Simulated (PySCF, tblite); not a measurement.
# C5H11FGeSe: geometry, infrared bands and NMR shifts

What infrared bands and NMR shifts should C5H11FGeSe (`C[Se][Ge@H]1[CH2][C@@](C)(F)[CH2]1`) show?

Computed with tblite 0.8.0 and PySCF 2.14.0, with density-fitted response routines of our own, on a single molecule in the gas phase. Atoms count from 0, in the outputs and in this text.

### 1 The starting structure

19 atoms, charge 0, multiplicity 1; geometry from: force field or distance geometry start.

Bonds of the start (Å): C0–Se1 1.97, Se1–Ge2 2.32, Ge2–C3 1.92, C3–C4 1.50, C4–C5 1.51, C4–F6 1.36, C4–C7 1.53, C7–Ge2 1.91, C0–H8 1.12, C0–H9 1.11, C0–H10 1.10, Ge2–H11 1.53, C3–H12 1.11, C3–H13 1.11, C5–H14 1.10, C5–H15 1.12, C5–H16 1.11, C7–H17 1.11, C7–H18 1.11.

### 2 Optimising the geometry with GFN2-xTB

Job settings and geometry (Å):

```
{"job": {"kind": "relax", "xc": "GFN2-xTB", "basis": "xTB"}, "charge": 0, "multiplicity": 1}
C      3.889700     0.248900     0.260000
Se     2.297400     1.281800     0.780200
Ge     0.458700     0.164900    -0.090900
C     -0.873100    -0.434600     1.162400
C     -1.917400    -0.146900     0.131600
C     -2.054700    -1.156600    -0.982300
F     -3.112000     0.155300     0.718000
C     -1.180800     1.140200    -0.237700
H      3.553700    -0.596700    -0.391400
H      4.362800    -0.214800     1.145800
H      4.550500     0.921600    -0.298700
H      0.785900    -0.860800    -1.181100
H     -0.937100     0.221600     2.059300
H     -0.734500    -1.507800     1.409700
H     -1.172600    -1.199800    -1.644500
H     -2.249200    -2.162500    -0.522300
H     -2.898600    -0.831200    -1.620300
H     -1.452300     1.544400    -1.235900
H     -1.326100     1.929900     0.530800
```

On the command line:

```console
OMP_NUM_THREADS=1 python probes_run.py task.json out
```

One launch serves the whole session: the jobs run in the order shown.

The log of the run:

```text
step      E/eV     max force
  0    -710.38907    3.871
  1    -710.79326    1.552
  2    -710.95014    1.298
  3    -711.11513    0.673
  4    -711.17434    0.512
  5    -711.21839    0.466
  6    -711.25296    0.461
  7    -711.28203    0.374
  8    -711.30042    0.326
  9    -711.31637    0.340
 10    -711.33668    0.423
 11    -711.36081    0.417
 12    -711.37923    0.269
 13    -711.38963    0.248
 14    -711.39698    0.229
 15    -711.40369    0.206
 16    -711.41143    0.193
 17    -711.41957    0.241
 18    -711.42671    0.210
 19    -711.43244    0.172
 20    -711.43729    0.166
 21    -711.44171    0.179
 22    -711.44588    0.161
 23    -711.44969    0.164
 24    -711.45301    0.147
 25    -711.45612    0.154
 26    -711.45925    0.140
 27    -711.46233    0.143
 28    -711.46499    0.126
 29    -711.46682    0.090
 30    -711.46791    0.078
 31    -711.46876    0.080
 32    -711.46976    0.081
 33    -711.47081    0.091
 34    -711.47165    0.068
 35    -711.47227    0.062
 36    -711.47286    0.065
 37    -711.47358    0.069
 38    -711.47434    0.066
 39    -711.47503    0.064
 40    -711.47578    0.062
 41    -711.47694    0.087
 42    -711.47891    0.128
 43    -711.48166    0.154
 44    -711.48421    0.123
 45    -711.48587    0.077
 46    -711.48671    0.067
 47    -711.48725    0.057
 48    -711.48779    0.063
 49    -711.48834    0.060
 50    -711.48884    0.050
 51    -711.48928    0.068
 52    -711.48973    0.074
 53    -711.49032    0.060
 54    -711.49091    0.055
 55    -711.49138    0.042
 56    -711.49170    0.043
 57    -711.49201    0.041
 58    -711.49235    0.049
 59    -711.49268    0.042
 60    -711.49291    0.028
 61    -711.49307    0.030
 62    -711.49322    0.027
 63    -711.49341    0.033
 64    -711.49364    0.031
 65    -711.49386    0.029
 66    -711.49406    0.035
 67    -711.49426    0.035
 68    -711.49451    0.036
 69    -711.49486    0.052
 70    -711.49537    0.071
 71    -711.49601    0.075
 72    -711.49662    0.055
 73    -711.49703    0.041
 74    -711.49729    0.050
 75    -711.49755    0.048
 76    -711.49780    0.043
 77    -711.49800    0.034
 78    -711.49812    0.022
 79    -711.49821    0.024
 80    -711.49832    0.026
 81    -711.49845    0.035
 82    -711.49859    0.030
 83    -711.49872    0.026
 84    -711.49887    0.032
 85    -711.49905    0.031
 86    -711.49926    0.034
 87    -711.49948    0.039
 88    -711.49965    0.033
 89    -711.49980    0.032
 90    -711.49995    0.031
 91    -711.50008    0.026
 92    -711.50020    0.030
 93    -711.50032    0.034
 94    -711.50050    0.038
 95    -711.50069    0.030
 96    -711.50090    0.031
 97    -711.50105    0.029
 98    -711.50120    0.033
 99    -711.50136    0.042
100    -711.50157    0.052
101    -711.50188    0.051
102    -711.50230    0.058
103    -711.50259    0.057
104    -711.50295    0.048
105    -711.50320    0.037
106    -711.50332    0.034
107    -711.50343    0.027
108    -711.50352    0.023
109    -711.50376    0.028
110    -711.50387    0.034
111    -711.50406    0.028
112    -711.50421    0.021
113    -711.50437    0.026
114    -711.50452    0.041
115    -711.50469    0.045
116    -711.50492    0.037
117    -711.50523    0.044
118    -711.50524    0.093
119    -711.50594    0.076
120    -711.50633    0.029
121    -711.50670    0.027
122    -711.50710    0.042
123    -711.50728    0.035
124    -711.50747    0.028
125    -711.50770    0.027
126    -711.50783    0.026
127    -711.50795    0.033
128    -711.50806    0.031
129    -711.50818    0.034
130    -711.50833    0.040
131    -711.50854    0.044
132    -711.50878    0.045
133    -711.50907    0.033
134    -711.50938    0.040
135    -711.50967    0.045
136    -711.50988    0.039
137    -711.50997    0.053
138    -711.51018    0.028
139    -711.51033    0.025
140    -711.51047    0.034
141    -711.51059    0.026
142    -711.51069    0.023
143    -711.51077    0.016
144    -711.51082    0.012
145    -711.51086    0.015
146    -711.51089    0.013
147    -711.51091    0.011
148    -711.51092    0.008
```

Step by step: (not every step is listed)

```tsv
step	energy from step 0 (eV)	largest force (eV/Å)
0	0.0000	3.8715
1	-0.4042	1.5522
2	-0.5611	1.2984
3	-0.7261	0.6729
4	-0.7853	0.5119
5	-0.8293	0.4659
6	-0.8639	0.4610
7	-0.8930	0.3744
8	-0.9114	0.3260
21	-1.0526	0.1791
34	-1.0826	0.0678
47	-1.0982	0.0568
60	-1.1038	0.0285
73	-1.1080	0.0409
86	-1.1102	0.0336
99	-1.1123	0.0420
112	-1.1151	0.0211
125	-1.1186	0.0271
138	-1.1211	0.0279
143	-1.1217	0.0158
144	-1.1218	0.0116
145	-1.1218	0.0150
146	-1.1218	0.0128
147	-1.1218	0.0107
148	-1.1219	0.0079
```

Close pairs (by a distance rule), those that changed most:

```tsv
bond	before (Å)	after (Å)	change (Å)
Ge2–C7	1.913	1.994	+0.081
Ge2–C3	1.925	2.001	+0.077
Se1–Ge2	2.321	2.363	+0.042
C3–C4	1.495	1.535	+0.039
C5–H15	1.123	1.088	-0.035
C0–H8	1.119	1.086	-0.033
C4–F6	1.365	1.393	+0.029
C7–H17	1.111	1.087	-0.024
```

The final coordinates are the input of the step that follows.

### 3 Infrared spectrum with GFN2-xTB

Job settings and geometry (Å):

```
{"job": {"kind": "ir", "xc": "GFN2-xTB", "basis": "xTB"}, "charge": 0, "multiplicity": 1}
C      3.889636     0.363133     0.313383
Se     2.399038     1.541832     0.809967
Ge     0.642484     0.233900    -0.076323
C     -0.718118    -0.679816     1.072252
C     -1.818615    -0.107589     0.168508
C     -2.373306    -1.136753    -0.798054
F     -2.879506     0.366318     0.937445
C     -1.113451     1.056619    -0.541828
H      3.827370     0.129226    -0.745657
H      3.852628    -0.543950     0.908900
H      4.806922     0.906827     0.522047
H      1.242963    -0.672088    -1.165243
H     -0.784934    -0.227443     2.061033
H     -0.750092    -1.760132     1.183607
H     -1.564257    -1.524020    -1.413312
H     -2.831904    -1.954468    -0.246144
H     -3.127657    -0.682679    -1.437037
H     -1.424672     1.207967    -1.571985
H     -1.284330     1.979936     0.010979
```

The log of the run:

```text
mode    cm-1     km/mol
  1      14.5      1.30
  2      44.5      0.77
  3      71.4      1.47
  4      97.8      0.37
  5     110.4      2.48
  6     143.7      0.71
  7     222.7      0.03
  8     228.3      1.96
  9     299.1     33.31
 10     306.5      3.88
 11     391.5     19.08
 12     414.5      1.06
 13     444.0      3.01
 14     485.3     33.07
 15     555.1      8.61
 16     593.3     59.32
 17     600.7    206.45
 18     656.8      3.90
 19     689.4     38.22
 20     747.4    195.60
 21     823.6     22.67
 22     879.3     21.86
 23     886.0      5.23
 24     914.5     59.62
 25     957.1      0.04
 26     978.9     30.41
 27    1024.7      7.05
 28    1090.9     18.64
 29    1131.5      3.15
 30    1191.4     20.72
 31    1198.3     74.21
 32    1251.6     20.38
 33    1284.8      6.06
 34    1394.1     15.10
 35    1427.1      9.78
 36    1429.2     10.30
 37    1433.5      3.48
 38    1435.5      7.93
 39    1470.5      0.09
 40    1491.3      4.28
 41    1729.9    460.30
 42    2984.5      3.97
 43    2988.6     29.85
 44    3003.9     22.61
 45    3006.3     20.13
 46    3011.9      3.97
 47    3027.0     23.31
 48    3027.1      8.63
 49    3030.6      4.50
 50    3032.6     25.10
 51    3037.0     27.28
```

Hardware: 1 thread of Arm Neoverse N1, shared host.

The strongest bands and the atoms that carry them (share of the mass-weighted mode):

```tsv
cm⁻¹	km/mol	atoms
299	33.3	Ge2 39 %, F6 20 %, C5 16 %
593	59.3	C3 35 %, C7 28 %, Ge2 11 %
601	206.4	H11 81 %
689	38.2	H11 23 %, H17 13 %, C3 13 %, C7 13 %
747	195.6	C3 15 %, C7 15 %, C5 14 %, H13 11 %
914	59.6	C4 26 %, F6 20 %, H14 17 %
1198	74.2	C4 33 %, H18 14 %, H12 14 %
1730	460.3	H11 98 %
```

### 4 Shielding tensors: PBE0/pcSseg-1

Same as in step 3 but for these lines:

```diff
@@ -1,2 +1,2 @@
-{"job": {"kind": "ir", "xc": "GFN2-xTB", "basis": "xTB"}, "charge": 0, "multiplicity": 1}
+{"job": {"kind": "nmr", "xc": "PBE0", "basis": "pcSseg-1"}, "charge": 0, "multiplicity": 1}
 C      3.889636     0.363133     0.313383
```

Level: GIAO PBE0/pcSseg-1 NMR shielding, non-relativistic, gas phase.

The log of the run:

```text
coarse grid: 73144 points
cycle   1  E = -4774.0456533760  dE = -9.256e-01  |g| = 1.227e+00  |ddm| = 4.095e+00
cycle   2  E = -4773.9662064931  dE =  7.945e-02  |g| = 1.272e+00  |ddm| = 1.436e+00
cycle   3  E = -4774.1698969879  dE = -2.037e-01  |g| = 2.123e-01  |ddm| = 1.025e+00
cycle   4  E = -4774.1768743165  dE = -6.977e-03  |g| = 5.599e-02  |ddm| = 1.973e-01
cycle   5  E = -4774.1773138040  dE = -4.395e-04  |g| = 1.409e-02  |ddm| = 4.786e-02
cycle   6  E = -4774.1773514472  dE = -3.764e-05  |g| = 3.375e-03  |ddm| = 1.451e-02
cycle   7  E = -4774.1773540863  dE = -2.639e-06  |g| = 1.133e-03  |ddm| = 3.798e-03
final grid: 152848 points
cycle   8  E = -4774.1773650503  dE =  1.296e-07  |g| = 1.439e-03  |ddm| = 2.917e-03
cycle   9  E = -4774.1773645784  dE =  4.719e-07  |g| = 1.996e-03  |ddm| = 2.925e-03
cycle  10  E = -4774.1773655401  dE = -9.616e-07  |g| = 1.737e-04  |ddm| = 1.770e-03
cycle  11  E = -4774.1773655464  dE = -6.283e-09  |g| = 2.247e-05  |ddm| = 1.569e-04
cycle  12  E = -4774.1773655464  dE = -4.093e-11  |g| = 5.317e-06  |ddm| = 2.016e-05
converged SCF energy = -4774.1773655464

GIAO shielding tensors (ppm)
atom      isotropic    diamagn.    paramagn.     s11        s22        s33       span
  0 C      173.855     247.085     -73.230    154.503    174.602    192.459     37.956
  1 Se    1961.649    3000.402   -1038.753   1743.390   1825.875   2315.682    572.292
  2 Ge    1363.833    2756.488   -1392.655   1171.869   1272.754   1646.876    475.006
  3 C      141.117     253.112    -111.995    105.356    137.957    180.037     74.680
  4 C       92.796     249.037    -156.240     64.491     67.833    146.066     81.575
  5 C      155.331     249.805     -94.474    136.384    147.281    182.328     45.944
  6 F      295.316     473.027    -177.710    246.402    292.245    347.302    100.900
  7 C      144.063     253.469    -109.406    105.752    139.063    187.375     81.623
  8 H       29.796      29.242       0.554     23.160     27.977     38.252     15.092
  9 H       29.470      29.233       0.237     22.665     27.268     38.478     15.813
 10 H       29.908      27.010       2.898     23.170     26.354     40.201     17.031
 11 H       26.427      30.440      -4.013     18.599     24.040     36.642     18.043
 12 H       28.962      31.681      -2.719     24.837     28.821     33.228      8.391
 13 H       29.420      32.557      -3.137     24.860     28.174     35.226     10.365
 14 H       30.437      31.248      -0.810     26.050     30.744     34.518      8.468
 15 H       30.161      29.240       0.921     26.295     27.718     36.468     10.173
 16 H       30.161      29.096       1.065     26.292     27.670     36.521     10.229
 17 H       29.414      32.232      -2.819     24.825     27.915     35.502     10.677
 18 H       28.914      31.615      -2.701     24.669     28.820     33.253      8.584
```

Run time: 1.8 min. Hardware: 1 thread of Arm Neoverse N1, shared host; peak memory 1.1 GiB.

Shifts follow as δ = σ(reference) − σ, with reference shieldings (ppm) from runs at the same level and on the same kind of geometry: 1H TMS 31.72, 13C TMS 186.9, 19F CFCl3 170.9, 77Se Me2Se 1758, 73Ge GeMe4 1331. The references are single molecules in the gas phase, so shifts against H2O, NH3, PH3, H3PO4 or CFCl3 are not on the usual liquid scales and can be off by tens of ppm. Atoms listed in one row are averaged.

```tsv
atoms	environment	σ (ppm)	δ (ppm)
C4	fully substituted sp3 carbon bonded to F	92.8	94.1
C3, C7	sp3 CH2 bonded to Ge	142.6	44.3
C5	methyl carbon	155.3	31.6
C0	methyl carbon bonded to Se	173.9	13.1
H11	hydrogen on a germanium bonded to 2 C, Se, in a 4-membered ring	26.43	5.29
H12, H18	hydrogen on an sp3 CH2 bonded to Ge	28.94	2.78
H13, H17	hydrogen on an sp3 CH2 bonded to Ge	29.42	2.30
H8, H9, H10	hydrogen on a methyl carbon bonded to Se	29.73	1.99
H14, H15, H16	hydrogen on a methyl carbon	30.25	1.46
Se1	selenium bonded to C, Ge	1962	-203
Ge2	germanium bonded to 2 C, Se, H, in a 4-membered ring	1364	-33
F6	fluorine on an sp3 carbon	295.3	-124.4
```

The run also stored atomic charges by several schemes (e):

```tsv
atoms	Mulliken	IAO	Hirshfeld	ESP fit
C0	-0.34	-0.52	-0.13	-0.58
Se1	-0.33	-0.07	-0.06	-0.16
Ge2	0.52	0.60	0.32	0.46
C3, C7	-0.36	-0.52	-0.17	-0.74
C4	0.01	0.33	0.10	0.91
C5	-0.19	-0.43	-0.13	-0.63
F6	-0.33	-0.34	-0.12	-0.36
```

Mayer bond orders: C0–Se1 1.01, Se1–Ge2 0.98, Ge2–C3 0.95, C3–C4 0.96, C4–C5 1.00, C4–F6 0.86, C4–C7 0.95, C7–Ge2 0.97.

Ring of atoms Ge2, C3, C4, C7: NICS(0) -3.7, NICS(1) -2.3, NICS(1)zz 3.1 ppm (means of both faces; NICS(1) differs between them: -3.5 and -1.1).

The two faces differ (NICS(1)zz 6.2 and -0.1 ppm).

### 5 Outcome

| quantity | value |
| --- | --- |
| strongest single infrared mode (GFN2-xTB) | 1730 cm⁻¹, 460 km/mol |
| zero-point energy (GFN2-xTB) | 89.6 kcal/mol |
| 13C shifts against TMS (PBE0/pcSseg-1, means over atoms taken as alike) | 94.1, 44.3, 31.6, 13.1 ppm |
| 1H shifts against TMS (PBE0/pcSseg-1, means over atoms taken as alike) | 5.29, 2.78, 2.30, 1.99, 1.46 ppm |
| 77Se shifts against Me2Se (PBE0/pcSseg-1) | -203 ppm |
| 73Ge shifts against GeMe4 (PBE0/pcSseg-1) | -33 ppm |
| 19F shifts against CFCl3 (PBE0/pcSseg-1) | -124.4 ppm |

The optimisation took 148 steps and gained 1.122 eV; among the close pairs (by a distance rule), Ge2–C7 changed most, from 1.913 to 1.994 Å. All 51 modes are real, so the xTB geometry is a minimum. The strongest single mode, at 1730 cm⁻¹, moves mainly H11. GFN2-xTB is a fitted tight-binding method: band positions and strengths are rough. Its intensities can rank the bands wrongly. The most deshielded carbon is C4 (fully substituted sp3 carbon bonded to F), at 94.1 ppm: pulled downfield by the heteroatom. At PBE0/pcSseg-1: The largest span, 572 ppm, is at Se1, where the paramagnetic term is -1039 ppm. Spin-orbit coupling is left out, which matters for shieldings and couplings at and beside the heavy atoms.
